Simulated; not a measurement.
# Li2Si3: a trial structure relaxed

Aim: relax Li2Si3 from this start, A-type sesquioxide type (P-3m1, No. 164), and see where it ends.

Program: an electronic-structure code. Level of theory: DFT PBE, scalar-relativistic, plane waves, PAW. These are calculated values, not measurements.

## 1. The system as given

The structure is trigonal, space group P-3m1 (No. 164). The conventional cell has a = 3.684 Å, b = 3.684 Å, c = 5.732 Å, α = 90.00°, β = 90.00°, γ = 120.00°. Li (site symmetry 3m) is surrounded by 7 Si at 2.22 to 2.55 Å. Si (site symmetry -3m) has 6 Li at 2.55 Å as nearest neighbours. Si (site symmetry 3m) has 4 Li at 2.22 to 2.29 Å as nearest neighbours.

Structure file:

```xyz
5
Lattice="3.6842 0.0000 0.0000 -1.8421 3.1906 0.0000 0.0000 0.0000 5.7320" Properties=species:S:1:pos:R:3 pbc="T T T"
Li    0.0000    2.1271    1.4043
Li    1.8421    1.0635    4.3276
Si    0.0000    0.0000    0.0000
Si    0.0000    2.1271    3.6971
Si    1.8421    1.0635    2.0349
```

## 2. Quick check of gap, pressure and forces

Contents of input.yaml:

```yaml
crystal:
  lattice:
    - [3.6841798043, 0.0, 0.0]
    - [-1.8420899021, 3.1905933026, 0.0]
    - [0.0, 0.0, 5.73198533]
  atoms:
    - { symbol: Li, position: [0.3333333333, 0.6666666667, 0.245] }
    - { symbol: Li, position: [0.6666666667, 0.3333333333, 0.755] }
    - { symbol: Si, position: [0.0, 0.0, 0.0] }
    - { symbol: Si, position: [0.3333333333, 0.6666666667, 0.645] }
    - { symbol: Si, position: [0.6666666667, 0.3333333333, 0.355] }
basis:
  ecutwfc: 420
kpoints:
  mp_grid: { grid: [6, 6, 4] }
hamiltonian:
  xc: pbe
scf:
  occupations: { method: gaussian, width: 0.1 }
  lower_state_search: "off"
output:
  forces: true
  stress: true
  eigenvalues: true
```

Launch:

```
$ dft run input.yaml --threads 1 --pin off --max-ram 2560MiB --backend cpu --events-out ev --progress --plain --runs-dir out
```

The log of the run, cut to the lines that bear on the results:

```text
Warning: RAYON_NUM_THREADS=1 ignored (pool sized by the plan → 1); use --threads N
[...]
Pseudopotentials: kind: paw
Pseudopotential: Li, paw, valence charge 3, recommended cutoff 420 eV (normal), Li.paw
Pseudopotential: Si, paw, valence charge 4, recommended cutoff 420 eV (normal), Si.paw
Functional definition: PBE
[...]
Crystal: 5 atoms, lattice volume = 67.378 Å³
Basis set: ecut = 420 eV, 1339 PW (Γ), exchange–correlation on 50×50×80 points (8 copies of the dense FFT grid, shifted against one another)
Bands: 14, of which v1, the nominal top of the filled ones, is band 9 counted from 1 (8 counted from 0)
Symmetry: 12 space group operations
Space group: P-3m1 (ITA 164), of the structure as read, at distance tolerance 4.1e-5 Å
[...]
Entropy (-TS):   -0.011726 eV (-2.345 meV/atom)
Fermi energy:    7.473450 eV
[...]
--- Forces (eV/Å), atoms counted from 1 ---
  atom   1  Li     0.00000000    -0.00000000    -1.68989171
  atom   2  Li    -0.00000000     0.00000000     1.68989171
  atom   3  Si     0.00000000     0.00000000     0.00000000
  atom   4  Si     0.00000000     0.00000000    -0.66911299
  atom   5  Si     0.00000000    -0.00000000     0.66911299
[...]
--- Stress (GPa, compression-positive) ---
       18.443419       0.000000      -0.000000
        0.000000      18.443419       0.000000
       -0.000000      -0.000000      -2.585725
  P = ⅓ Tr σ = 11.4337 GPa (114.337 kbar)
--- Band table (eV; the first three rows and the last of 24) ---
  k-point 0: bands = ["-38.0469", "-38.0416", "-3.8985", "-0.5518", "0.7043", "7.3985", "7.3985", "8.6025", "8.6025", "10.2199", "10.5583", "11.2124", "11.2124", "11.6327"]
[...]
```

It took 1.4 s on 1 thread of Arm Neoverse V2, shared host; peak memory 0.3 GiB.

Read-out: pressure 11.4 GPa, largest force 1.69 eV/Å, gap on this mesh none (metal). With stress or forces this large, a rough relaxation on a coarse mesh goes ahead of the careful one.

(Part 1 of 4 ends here.)
